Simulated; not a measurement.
# C₃H₆BCl, SMILES C=CB(C)Cl: vertical energies of changing the electron count

With the program, Python API.

Notebook, run cell by cell (the value of a cell's last expression is shown):

**Cell 1**
```python
import dft as az
from ase import Atoms
```

**Cell 2**
```python
def energy(molecule, charge=0, unpaired=0):
    calc = molecule.calculation().basis(gaussian="def2-SVPD").functional("CAM-B3LYP")
    if charge:
        calc = calc.charge(charge)
    if unpaired:
        calc = calc.spin("collinear", total=unpaired)
    return calc.run(threads=1, backend="cpu").report["free_energy_ev"]
```

**Cell 3**
```python
atoms = Atoms(["C", "C", "B", "C", "Cl", "H", "H", "H", "H", "H", "H"], positions=[
    (-1.4041, 0.9638, 1.1853),
    (-0.6216, 0.0427, 0.7734),
    (0.2413, 0.1771, -0.5295),
    (1.3139, -1.0099, -0.9203),
    (0.2264, 1.683, -1.5944),
    (-1.5584, 1.954, 0.6216),
    (-2.0193, 0.8715, 2.0752),
    (-0.5087, -0.8494, 1.3522),
    (1.9696, -1.1845, -0.0551),
    (0.6432, -1.9376, -1.0641),
    (1.783, -0.7676, -1.8237),
])
mol = az.Crystal.molecule_from_ase(atoms)
```

**Cell 4**
```python
# total-energy differences at one geometry
parent = energy(mol, 0, 0)
cation = energy(mol, 1, 1)
print(f"E(N)   = {parent:.5f} eV")
print(f"E(N-1) = {cation:.5f} eV  (1 unpaired)")
print(f"vertical ionisation energy {cation - parent:.3f} eV")
anion = energy(mol, -1, 1)
print(f"E(N+1) = {anion:.5f} eV  (1 unpaired)")
print(f"vertical electron affinity {parent - anion:.3f} eV" + ("" if anion < parent else " (unbound in this basis)"))
print(f"fundamental gap IP - EA = {cation + anion - 2 * parent:.3f} eV")
```
Output:
```text
E(N)   = -16399.77368 eV
E(N-1) = -16389.14807 eV  (1 unpaired)
vertical ionisation energy 10.626 eV
E(N+1) = -16399.78770 eV  (1 unpaired)
vertical electron affinity 0.014 eV
fundamental gap IP - EA = 10.612 eV
```

At this unrelaxed geometry removing an electron costs 10.63 eV and adding one releases 0.01 eV.

Total energies depend on the basis set; only differences at equal settings carry meaning. The geometry is a force-field or estimated start, not a minimum of this method, and the basis set is short of its limit. All parts are taken at fixed geometry, without zero-point energy. At an unrelaxed start these energies can be a whole eV from those at the minimum, and a small affinity can change sign. Hardware and time: 65 s on 1 thread of Arm Neoverse V1, with other jobs on the host, peak memory 0.84 GiB.
